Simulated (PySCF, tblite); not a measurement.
# CH7B2NO: dynamics, then NMR shifts and electronic excitations on frames

How do NMR shifts and electronic excitations of CH7B2NO (`BNBOC`) change as the atoms move?

Computed with tblite 0.8.0 and PySCF 2.14.0, with density-fitted response routines of our own, on a single molecule in the gas phase. Atoms are numbered from 0 throughout.

### Step 1. The molecule as given

12 atoms, charge 0, multiplicity 1; geometry from: GFN2-xTB.

Bonds of the start (Å): B0–N1 1.40, N1–B2 1.43, B2–O3 1.35, O3–C4 1.41, B0–H5 1.17, B0–H6 1.17, N1–H7 1.01, B2–H8 1.18, C4–H9 1.09, C4–H10 1.09, C4–H11 1.09.

### Step 2. Thermal motion with GFN2-xTB

Job settings and geometry (Å):

```
{"job": {"kind": "md", "xc": "GFN2-xTB", "basis": "xTB", "temperature": 200, "steps": 2000, "every": 50, "frames": 5}, "charge": 0, "multiplicity": 1}
B      2.580027     0.204257    -0.336987
N      1.319353    -0.384002    -0.204078
B      0.049768     0.233375     0.014353
O     -1.002836    -0.602986     0.096006
C     -2.323892    -0.166796     0.296568
H      3.518023    -0.476892    -0.512359
H      2.668514     1.369058    -0.270002
H      1.265542    -1.392564    -0.267148
H     -0.041193     1.401803     0.115720
H     -2.697922     0.351025    -0.591060
H     -2.939678    -1.048252     0.481762
H     -2.394508     0.511288     1.151199
```

Method: GFN2-xTB Langevin dynamics, gas phase.

Run with:

```
OMP_NUM_THREADS=1 python probes_run.py task.json out
```

This one command runs all jobs of the session in turn.

Standard output:

```text
t/fs     T/K      E/eV
    0.0   174.3   -415.22815
   25.0   116.6   -415.07535
   50.0   211.6   -414.99157
   75.0   260.2   -415.00574
  100.0   266.2   -415.06829
  125.0   217.6   -415.04590
  150.0   170.3   -414.98660
  175.0   183.0   -414.98985
  200.0   148.1   -415.00290
  225.0   119.8   -414.86798
  250.0   169.7   -414.92190
  275.0   163.3   -414.96289
  300.0   184.1   -415.02728
  325.0   211.6   -414.98661
  350.0   127.6   -414.98294
  375.0   134.5   -415.02454
  400.0   167.9   -415.00051
  425.0   220.6   -415.08998
  450.0   283.9   -414.96020
  475.0   231.6   -414.79217
  500.0   253.6   -414.82085
  525.0   414.0   -415.03342
  550.0   236.0   -414.88717
  575.0   245.7   -414.88104
  600.0   224.5   -414.86060
  625.0   306.8   -415.05512
  650.0   229.3   -414.79143
  675.0   314.2   -414.87713
  700.0   363.6   -414.97883
  725.0   358.9   -414.96473
  750.0   201.4   -414.97205
  775.0   126.7   -414.96373
  800.0   194.1   -415.08193
  825.0   195.9   -414.93216
  850.0   210.5   -414.94547
  875.0   267.6   -414.97221
  900.0   156.8   -414.91758
  925.0   226.8   -414.95842
  950.0   223.3   -414.90270
  975.0   216.6   -414.89285
 1000.0   171.8   -414.87842
```

Distance from the start (root mean square after alignment): 0 fs 0.00 Å, 200 fs 0.49 Å, 400 fs 0.17 Å, 600 fs 0.54 Å, 800 fs 0.32 Å, 1000 fs 0.96 Å.

Positions (Å) and forces (eV/Å) at 1000 fs:

```xyz
12

B     2.078   -0.542    0.239   -0.320   -0.050   -0.241
N     0.697   -0.699    0.148    0.935   -0.445   -1.467
B    -0.270   -0.055    0.933   -0.734    0.267    0.435
O    -1.439   -0.704    0.908   -1.148    0.366    0.519
C    -2.587   -0.101    1.479   -0.567   -1.034   -0.283
H     2.843   -1.105   -0.434   -0.009   -0.116   -0.097
H     2.334    0.238    1.025    0.787    0.554    0.677
H     0.335   -1.296   -0.607    0.050    0.108    0.788
H    -0.189    0.953    1.565    0.461   -0.322   -0.216
H    -3.323   -0.892    1.722    0.069    0.176   -0.793
H    -2.464    0.352    2.438    0.842    0.657    0.616
H    -2.951    0.649    0.776   -0.365   -0.161    0.063
```

### Step 3. NMR shieldings: 250 fs, PBE0/pcSseg-1

Job settings and geometry (Å):

```
{"job": {"kind": "nmr", "xc": "PBE0", "basis": "pcSseg-1", "pop": false}, "charge": 0, "multiplicity": 1}
B      2.078600     0.137800    -0.428800
N      0.741700    -0.171100    -0.231300
B     -0.258100     0.406600     0.601300
O     -1.506700    -0.095500     0.449500
C     -2.608700     0.465000     1.095100
H      2.613600    -0.416100    -1.276300
H      2.639400     1.074900     0.186400
H      0.315000    -0.965000    -0.819800
H     -0.143200     1.248000     1.364200
H     -2.552000     1.538900     1.260400
H     -3.516500     0.266900     0.481800
H     -2.720400    -0.085800     1.993500
```

With the program's defaults for keys left out, this is: GIAO PBE0/pcSseg-1 NMR shielding, non-relativistic, gas phase.

Standard output:

```text
coarse grid: 9752 points
cycle   1  E = -221.6842015414  dE =  4.448e-01  |g| = 5.882e-01  |ddm| = 2.771e+00
cycle   2  E = -221.6066031533  dE =  7.760e-02  |g| = 8.878e-01  |ddm| = 1.089e+00
cycle   3  E = -221.7507460630  dE = -1.441e-01  |g| = 8.769e-02  |ddm| = 7.230e-01
cycle   4  E = -221.7522065211  dE = -1.460e-03  |g| = 3.511e-02  |ddm| = 7.986e-02
cycle   5  E = -221.7524371287  dE = -2.306e-04  |g| = 1.291e-02  |ddm| = 2.608e-02
cycle   6  E = -221.7524721871  dE = -3.506e-05  |g| = 1.870e-03  |ddm| = 8.179e-03
cycle   7  E = -221.7524729830  dE = -7.959e-07  |g| = 4.123e-04  |ddm| = 1.539e-03
final grid: 93432 points
cycle   8  E = -221.7871572498  dE = -2.850e-05  |g| = 1.005e-02  |ddm| = 1.848e-02
cycle   9  E = -221.7871348410  dE =  2.241e-05  |g| = 1.509e-02  |ddm| = 1.333e-02
cycle  10  E = -221.7871768364  dE = -4.200e-05  |g| = 1.369e-03  |ddm| = 8.427e-03
cycle  11  E = -221.7871772546  dE = -4.181e-07  |g| = 1.847e-04  |ddm| = 1.180e-03
cycle  12  E = -221.7871772618  dE = -7.188e-09  |g| = 6.144e-05  |ddm| = 1.610e-04
cycle  13  E = -221.7871772625  dE = -6.997e-10  |g| = 2.453e-05  |ddm| = 4.662e-05
converged SCF energy = -221.7871772625

GIAO shielding tensors (ppm)
atom      isotropic    diamagn.    paramagn.     s11        s22        s33       span
  0 B       55.351     195.057    -139.706     19.651     24.777    121.625    101.973
  1 N       87.480     323.145    -235.666    -41.997    102.097    202.338    244.335
  2 B       67.668     197.297    -129.629     53.197     59.663     90.145     36.948
  3 O      193.847     399.216    -205.370    -10.883    260.184    332.239    343.122
  4 C      129.993     240.566    -110.573     95.647    109.342    184.990     89.343
  5 H       26.851      30.459      -3.608     24.824     27.118     28.610      3.785
  6 H       25.536      28.983      -3.447     24.015     25.875     26.717      2.702
  7 H       23.942      31.119      -7.177     20.203     25.361     26.261      6.058
  8 H       27.511      33.257      -5.746     26.100     26.637     29.797      3.698
  9 H       27.765      27.932      -0.168     24.625     26.247     32.423      7.798
 10 H       27.344      26.769       0.575     23.537     25.827     32.669      9.132
 11 H       28.026      28.074      -0.047     23.915     26.015     34.150     10.235
```

It took 5.5 s on 1 thread of Arm Neoverse V2, shared host; peak memory 0.54 GiB.

Shifts follow as δ = σ(reference) − σ, with reference shieldings (ppm) from runs at the same level and on the same kind of geometry: 1H TMS 31.72, 13C TMS 186.9, 15N NH3 267.7, 17O H2O 336.1, 11B BF3·OEt2 100.1. The references are single molecules in the gas phase, so shifts against H2O, NH3, PH3, H3PO4 or CFCl3 are not on the usual liquid scales and can be off by tens of ppm. Each atom is listed at this fixed geometry, with no averaging over motion; a spectrum would average atoms that exchange fast.

| atoms | environment | σ (ppm) | δ (ppm) |
| --- | --- | --- | --- |
| C4 | methyl carbon bonded to O | 130.0 | 56.9 |
| H7 | hydrogen on a nitrogen bonded to 2 B | 23.94 | 7.77 |
| H6 | hydrogen on a boron bonded to N | 25.54 | 6.18 |
| H5 | hydrogen on a boron bonded to N | 26.85 | 4.87 |
| H10 | hydrogen on a methyl carbon bonded to O | 27.34 | 4.37 |
| H8 | hydrogen on a boron bonded to N, O | 27.51 | 4.21 |
| H9 | hydrogen on a methyl carbon bonded to O | 27.76 | 3.95 |
| H11 | hydrogen on a methyl carbon bonded to O | 28.03 | 3.69 |
| B0 | boron bonded to N, 2 H | 55.4 | 44.7 |
| B2 | boron bonded to N, O, H | 67.7 | 32.4 |
| N1 | nitrogen bonded to 2 B, H | 87.5 | 180.2 |
| O3 | oxygen bonded to C, B | 193.8 | 142.2 |

### Step 4. Ultraviolet spectrum: 250 fs, PBE0/def2-SVPD

Settings changed since step 3:

```diff
@@ -1,2 +1,2 @@
-{"job": {"kind": "nmr", "xc": "PBE0", "basis": "pcSseg-1", "pop": false}, "charge": 0, "multiplicity": 1}
+{"job": {"kind": "uv", "xc": "PBE0", "basis": "def2-SVPD", "nstates": 5, "ntriplets": 0}, "charge": 0, "multiplicity": 1}
 B      2.078600     0.137800    -0.428800
```

Level: TDDFT PBE0/def2-SVPD, vertical, gas phase, core orbitals frozen in the response.

Standard output:

```text
coarse grid: 9752 points
cycle   1  E = -221.5607932513  dE =  4.063e-01  |g| = 5.618e-01  |ddm| = 5.358e+00
cycle   2  E = -221.4812989523  dE =  7.949e-02  |g| = 8.638e-01  |ddm| = 1.561e+00
cycle   3  E = -221.6248967137  dE = -1.436e-01  |g| = 8.445e-02  |ddm| = 8.393e-01
cycle   4  E = -221.6262730443  dE = -1.376e-03  |g| = 3.608e-02  |ddm| = 1.645e-01
cycle   5  E = -221.6265343489  dE = -2.613e-04  |g| = 1.227e-02  |ddm| = 4.267e-02
cycle   6  E = -221.6265679571  dE = -3.361e-05  |g| = 1.813e-03  |ddm| = 1.841e-02
cycle   7  E = -221.6265687445  dE = -7.874e-07  |g| = 3.748e-04  |ddm| = 3.558e-03
final grid: 93432 points
cycle   8  E = -221.6607830527  dE = -2.812e-05  |g| = 9.191e-03  |ddm| = 8.595e-02
cycle   9  E = -221.6607632584  dE =  1.979e-05  |g| = 1.379e-02  |ddm| = 2.206e-02
cycle  10  E = -221.6608005418  dE = -3.728e-05  |g| = 1.297e-03  |ddm| = 1.112e-02
cycle  11  E = -221.6608009339  dE = -3.922e-07  |g| = 1.874e-04  |ddm| = 1.764e-03
cycle  12  E = -221.6608009412  dE = -7.240e-09  |g| = 6.419e-05  |ddm| = 4.173e-04
cycle  13  E = -221.6608009419  dE = -7.337e-10  |g| = 2.798e-05  |ddm| = 1.378e-04
converged SCF energy = -221.6608009419

Static polarisability (au): isotropic 55.712, principal 40.749 51.348 75.040

Singlet excitations
state   eV       nm        f      main configurations
  1   6.4820    191.3   0.00168   H-1->L 0.94
  2   6.9313    178.9   0.32527   H->L 0.88
  3   7.1994    172.2   0.10891   H-2->L 0.84
  4   7.8234    158.5   0.02041   H->L+1 0.94
  5   8.2514    150.3   0.00300   H->L+3 0.47, H->L+2 0.31, H-1->L+1 0.11
```

Wall time 8.7 s (1 thread of Arm Neoverse V2, shared host); peak memory 0.67 GiB.

Frontier orbitals and where they lie:

| orbital | eV | atoms |
| --- | --- | --- |
| HOMO−3 | -10.04 | N1 32 %, O3 22 %, B2 14 % |
| HOMO−2 | -9.16 | O3 43 %, B2 12 %, C4 10 % |
| HOMO−1 | -8.82 | B0 34 %, H6 20 %, H5 17 % |
| HOMO | -8.46 | O3 36 %, N1 29 %, C4 10 % |
| LUMO | -0.57 | B0 40 %, B2 17 %, N1 15 % |
| LUMO+1 | 0.59 | B2 36 %, B0 16 %, C4 12 % |
| LUMO+2 | 0.91 | B2 23 %, N1 15 %, B0 15 % |

With each of the 5 states as a Gaussian band of 0.4 eV half-width at 1/e, the curve within the window shown has maxima at 177 nm (ε 16,000) L/(mol cm). Beyond the last state computed it falls off for lack of states. The curve at chosen wavelengths:

nm, ε (L/mol/cm) and a bar:
```
      145         99 
      148        231 
      150        368 #
      153        640 #
      155        853 ##
      158       1255 ##
      161       2007 ####
      163       2946 #####
      166       5330 ##########
      168       7566 ##############
      171      11396 #####################
      174      14699 ############################
      176      15975 ##############################
      179      15967 ##############################
      181      14734 ############################
      184      11662 ######################
      187       8129 ###############
      189       5985 ###########
      192       3456 ######
      194       2269 ####
      197       1121 ##
      200        514 #
      202        295 #
      205        123 
      207         67 
      210         27
```

Ground-state properties from the same run:

| property | computed |
| --- | --- |
| dipole moment (D) | 2.04 |
| polarisability (Å³) | 8.26 |
| HOMO–LUMO gap (eV) | 7.89 |
| −ε(HOMO) (eV) | 8.46 |

### Step 5. Nuclear shieldings: 425 fs, PBE0/pcSseg-1

Job settings and geometry (Å):

```
{"job": {"kind": "nmr", "xc": "PBE0", "basis": "pcSseg-1", "pop": false}, "charge": 0, "multiplicity": 1}
B      1.937200     0.111700    -0.181300
N      0.589800    -0.256600     0.002800
B     -0.419400     0.120500     0.944000
O     -1.696300    -0.254000     0.638900
C     -2.755200     0.216800     1.433500
H      2.567700    -0.218700    -1.093500
H      2.409500     0.670900     0.728800
H      0.231600    -0.854600    -0.756100
H     -0.157400     0.682800     1.929400
H     -2.974200     1.264800     1.203500
H     -3.680200    -0.334700     1.277600
H     -2.500400     0.228200     2.525200
```

With the program's defaults for keys left out, this is: GIAO PBE0/pcSseg-1 NMR shielding, non-relativistic, gas phase.

Standard output:

```text
coarse grid: 9752 points
cycle   1  E = -221.6925784551  dE =  3.994e-01  |g| = 5.792e-01  |ddm| = 2.774e+00
cycle   2  E = -221.6157225344  dE =  7.686e-02  |g| = 8.776e-01  |ddm| = 1.051e+00
cycle   3  E = -221.7570132038  dE = -1.413e-01  |g| = 8.464e-02  |ddm| = 6.949e-01
cycle   4  E = -221.7583639449  dE = -1.351e-03  |g| = 3.430e-02  |ddm| = 7.801e-02
cycle   5  E = -221.7585799521  dE = -2.160e-04  |g| = 1.255e-02  |ddm| = 2.559e-02
cycle   6  E = -221.7586132754  dE = -3.332e-05  |g| = 1.831e-03  |ddm| = 8.091e-03
cycle   7  E = -221.7586140485  dE = -7.731e-07  |g| = 4.098e-04  |ddm| = 1.544e-03
final grid: 93432 points
cycle   8  E = -221.7926013861  dE = -2.635e-05  |g| = 1.021e-02  |ddm| = 1.896e-02
cycle   9  E = -221.7925776719  dE =  2.371e-05  |g| = 1.543e-02  |ddm| = 1.373e-02
cycle  10  E = -221.7926217846  dE = -4.411e-05  |g| = 1.349e-03  |ddm| = 8.613e-03
cycle  11  E = -221.7926221980  dE = -4.133e-07  |g| = 2.055e-04  |ddm| = 1.181e-03
cycle  12  E = -221.7926222068  dE = -8.834e-09  |g| = 6.559e-05  |ddm| = 1.742e-04
cycle  13  E = -221.7926222076  dE = -7.864e-10  |g| = 2.770e-05  |ddm| = 5.073e-05
converged SCF energy = -221.7926222076

GIAO shielding tensors (ppm)
atom      isotropic    diamagn.    paramagn.     s11        s22        s33       span
  0 B       53.076     195.236    -142.159     11.334     23.895    124.000    112.666
  1 N       92.734     323.895    -231.160    -37.673     88.422    227.454    265.127
  2 B       66.736     197.198    -130.462     52.495     58.953     88.761     36.266
  3 O      205.305     397.568    -192.262     13.241    265.306    337.369    324.127
  4 C      128.498     238.739    -110.241     96.469    105.372    183.653     87.184
  5 H       26.340      30.431      -4.091     24.193     27.315     27.511      3.318
  6 H       26.570      31.072      -4.502     23.794     27.097     28.818      5.024
  7 H       24.998      33.298      -8.301     20.993     26.845     27.155      6.162
  8 H       27.092      32.474      -5.381     25.726     27.035     28.516      2.790
  9 H       27.702      27.600       0.102     24.003     25.622     33.482      9.479
 10 H       27.802      26.369       1.434     24.366     25.739     33.302      8.937
 11 H       27.130      26.152       0.978     23.948     25.422     32.020      8.072
```

Run time: 5.2 s. Hardware: 1 thread of Arm Neoverse V2, shared host; peak memory 0.55 GiB.

Key values: δ C4 58.4, B0 47.0, B2 33.3, N1 175.0, H7 6.72, H5 5.38 ppm.

### Step 6. Excited states and response: 425 fs, PBE0/def2-SVPD

Settings changed since step 5:

```diff
@@ -1,2 +1,2 @@
-{"job": {"kind": "nmr", "xc": "PBE0", "basis": "pcSseg-1", "pop": false}, "charge": 0, "multiplicity": 1}
+{"job": {"kind": "uv", "xc": "PBE0", "basis": "def2-SVPD", "nstates": 5, "ntriplets": 0}, "charge": 0, "multiplicity": 1}
 B      1.937200     0.111700    -0.181300
```

Level: TDDFT PBE0/def2-SVPD, vertical, gas phase, core orbitals frozen in the response.

Standard output:

```text
coarse grid: 9752 points
cycle   1  E = -221.5692166729  dE =  3.608e-01  |g| = 5.537e-01  |ddm| = 5.152e+00
cycle   2  E = -221.4913742228  dE =  7.784e-02  |g| = 8.517e-01  |ddm| = 1.564e+00
cycle   3  E = -221.6312948833  dE = -1.399e-01  |g| = 8.167e-02  |ddm| = 8.510e-01
cycle   4  E = -221.6325814332  dE = -1.287e-03  |g| = 3.503e-02  |ddm| = 1.478e-01
cycle   5  E = -221.6328227857  dE = -2.414e-04  |g| = 1.202e-02  |ddm| = 4.182e-02
cycle   6  E = -221.6328552718  dE = -3.249e-05  |g| = 1.731e-03  |ddm| = 1.653e-02
cycle   7  E = -221.6328559902  dE = -7.184e-07  |g| = 3.836e-04  |ddm| = 3.458e-03
final grid: 93432 points
cycle   8  E = -221.6664565059  dE = -2.559e-05  |g| = 9.499e-03  |ddm| = 1.041e-01
cycle   9  E = -221.6664345023  dE =  2.200e-05  |g| = 1.440e-02  |ddm| = 2.231e-02
cycle  10  E = -221.6664753133  dE = -4.081e-05  |g| = 1.279e-03  |ddm| = 1.154e-02
cycle  11  E = -221.6664757027  dE = -3.894e-07  |g| = 2.013e-04  |ddm| = 1.913e-03
cycle  12  E = -221.6664757111  dE = -8.441e-09  |g| = 6.476e-05  |ddm| = 4.456e-04
cycle  13  E = -221.6664757119  dE = -7.490e-10  |g| = 2.954e-05  |ddm| = 1.138e-04
converged SCF energy = -221.6664757119

Static polarisability (au): isotropic 55.535, principal 41.214 50.233 75.158

Singlet excitations
state   eV       nm        f      main configurations
  1   6.4913    191.0   0.06314   H-1->L 0.63, H->L 0.30
  2   6.8489    181.0   0.31926   H->L 0.66, H-1->L 0.30
  3   7.2272    171.6   0.01918   H-2->L 0.88
  4   7.8272    158.4   0.03029   H->L+1 0.92
  5   8.1300    152.5   0.02981   H->L+2 0.51, H-3->L 0.41
```

Run time: 8.8 s. Hardware: 1 thread of Arm Neoverse V2, shared host; peak memory 0.67 GiB.

In short: HOMO -8.40 eV, LUMO -0.67 eV; lowest singlet 6.49 eV.

### Step 7. Nuclear shieldings: 625 fs, PBE0/pcSseg-1

Job settings and geometry (Å):

```
{"job": {"kind": "nmr", "xc": "PBE0", "basis": "pcSseg-1", "pop": false}, "charge": 0, "multiplicity": 1}
B      2.000200    -0.845000     0.305100
N      0.643800    -0.683500     0.186000
B     -0.336100    -0.009800     0.979600
O     -1.600100    -0.077100     0.500200
C     -2.739100     0.429300     1.106600
H      2.683900    -1.401400    -0.490900
H      2.450100    -0.436500     1.321100
H      0.217800    -1.110100    -0.597800
H     -0.037500     0.438900     1.999000
H     -3.238600     0.931100     0.326100
H     -3.296300    -0.413800     1.470600
H     -2.579300     1.063200     1.961800
```

Level: GIAO PBE0/pcSseg-1 NMR shielding, non-relativistic, gas phase.

Standard output:

```text
coarse grid: 9752 points
cycle   1  E = -221.6856080255  dE =  5.441e-01  |g| = 5.920e-01  |ddm| = 2.794e+00
cycle   2  E = -221.6122865110  dE =  7.332e-02  |g| = 8.753e-01  |ddm| = 1.060e+00
cycle   3  E = -221.7524117020  dE = -1.401e-01  |g| = 9.145e-02  |ddm| = 6.991e-01
cycle   4  E = -221.7539708838  dE = -1.559e-03  |g| = 3.560e-02  |ddm| = 8.106e-02
cycle   5  E = -221.7542043121  dE = -2.334e-04  |g| = 1.197e-02  |ddm| = 2.574e-02
cycle   6  E = -221.7542343745  dE = -3.006e-05  |g| = 1.881e-03  |ddm| = 7.876e-03
cycle   7  E = -221.7542351770  dE = -8.024e-07  |g| = 4.276e-04  |ddm| = 1.567e-03
final grid: 93432 points
cycle   8  E = -221.7899916544  dE = -3.060e-05  |g| = 9.983e-03  |ddm| = 1.851e-02
cycle   9  E = -221.7899722581  dE =  1.940e-05  |g| = 1.456e-02  |ddm| = 1.298e-02
cycle  10  E = -221.7900106097  dE = -3.835e-05  |g| = 1.471e-03  |ddm| = 8.168e-03
cycle  11  E = -221.7900110800  dE = -4.703e-07  |g| = 1.860e-04  |ddm| = 1.236e-03
cycle  12  E = -221.7900110872  dE = -7.249e-09  |g| = 6.269e-05  |ddm| = 1.566e-04
cycle  13  E = -221.7900110880  dE = -7.215e-10  |g| = 2.404e-05  |ddm| = 4.651e-05
converged SCF energy = -221.7900110880

GIAO shielding tensors (ppm)
atom      isotropic    diamagn.    paramagn.     s11        s22        s33       span
  0 B       56.085     195.403    -139.318     18.220     26.028    124.008    105.788
  1 N       98.423     324.126    -225.703    -29.306     94.168    230.406    259.712
  2 B       67.792     197.133    -129.341     53.449     60.677     89.250     35.800
  3 O      202.061     400.224    -198.163      0.416    260.284    345.484    345.068
  4 C      132.791     241.076    -108.286    101.220    109.332    187.821     86.601
  5 H       26.156      29.628      -3.472     24.652     26.834     26.982      2.330
  6 H       26.566      30.747      -4.181     24.184     26.800     28.714      4.530
  7 H       26.042      35.292      -9.250     22.302     27.514     28.309      6.007
  8 H       27.389      32.561      -5.172     26.073     27.652     28.442      2.369
  9 H       28.149      28.545      -0.396     23.732     26.462     34.253     10.522
 10 H       27.936      27.383       0.553     23.768     26.202     33.839     10.070
 11 H       28.041      28.098      -0.057     25.147     26.523     32.455      7.308
```

It took 5.2 s on 1 thread of Arm Neoverse V2, shared host; peak memory 0.55 GiB.

Key values: δ C4 54.1, B0 44.0, B2 32.3, N1 169.3, H7 5.68, H5 5.56 ppm.

### Step 8. Excited states and response: 625 fs, PBE0/def2-SVPD

Settings changed since step 7:

```diff
@@ -1,2 +1,2 @@
-{"job": {"kind": "nmr", "xc": "PBE0", "basis": "pcSseg-1", "pop": false}, "charge": 0, "multiplicity": 1}
+{"job": {"kind": "uv", "xc": "PBE0", "basis": "def2-SVPD", "nstates": 5, "ntriplets": 0}, "charge": 0, "multiplicity": 1}
 B      2.000200    -0.845000     0.305100
```

With the program's defaults for keys left out, this is: TDDFT PBE0/def2-SVPD, vertical, gas phase, core orbitals frozen in the response.

Standard output:

```text
coarse grid: 9752 points
cycle   1  E = -221.5617490063  dE =  5.044e-01  |g| = 5.660e-01  |ddm| = 5.402e+00
cycle   2  E = -221.4874476459  dE =  7.430e-02  |g| = 8.495e-01  |ddm| = 1.491e+00
cycle   3  E = -221.6261777749  dE = -1.387e-01  |g| = 8.805e-02  |ddm| = 7.884e-01
cycle   4  E = -221.6276605828  dE = -1.483e-03  |g| = 3.611e-02  |ddm| = 1.585e-01
cycle   5  E = -221.6279162501  dE = -2.557e-04  |g| = 1.151e-02  |ddm| = 4.090e-02
cycle   6  E = -221.6279458215  dE = -2.957e-05  |g| = 1.779e-03  |ddm| = 1.710e-02
cycle   7  E = -221.6279465609  dE = -7.395e-07  |g| = 4.015e-04  |ddm| = 3.514e-03
final grid: 93432 points
cycle   8  E = -221.6633018235  dE = -2.887e-05  |g| = 9.121e-03  |ddm| = 7.340e-02
cycle   9  E = -221.6632848969  dE =  1.693e-05  |g| = 1.326e-02  |ddm| = 2.147e-02
cycle  10  E = -221.6633187383  dE = -3.384e-05  |g| = 1.392e-03  |ddm| = 1.092e-02
cycle  11  E = -221.6633191799  dE = -4.417e-07  |g| = 1.810e-04  |ddm| = 1.877e-03
cycle  12  E = -221.6633191867  dE = -6.804e-09  |g| = 6.041e-05  |ddm| = 4.563e-04
cycle  13  E = -221.6633191874  dE = -6.564e-10  |g| = 2.589e-05  |ddm| = 1.045e-04
converged SCF energy = -221.6633191874

Static polarisability (au): isotropic 54.517, principal 40.159 49.322 74.070

Singlet excitations
state   eV       nm        f      main configurations
  1   6.4816    191.3   0.01928   H-1->L 0.65, H->L 0.32
  2   7.1231    174.1   0.42529   H->L 0.64, H-1->L 0.29
  3   7.2591    170.8   0.01415   H-2->L 0.91
  4   7.8911    157.1   0.02085   H->L+1 0.92
  5   8.2650    150.0   0.00713   H->L+2 0.50, H-1->L+2 0.30, H-1->L+1 0.09
```

Run time: 8.8 s. Hardware: 1 thread of Arm Neoverse V2, shared host; peak memory 0.67 GiB.

Key values: HOMO -8.47 eV, LUMO -0.49 eV; lowest singlet 6.48 eV.

(Part 1 of 2 ends here.)
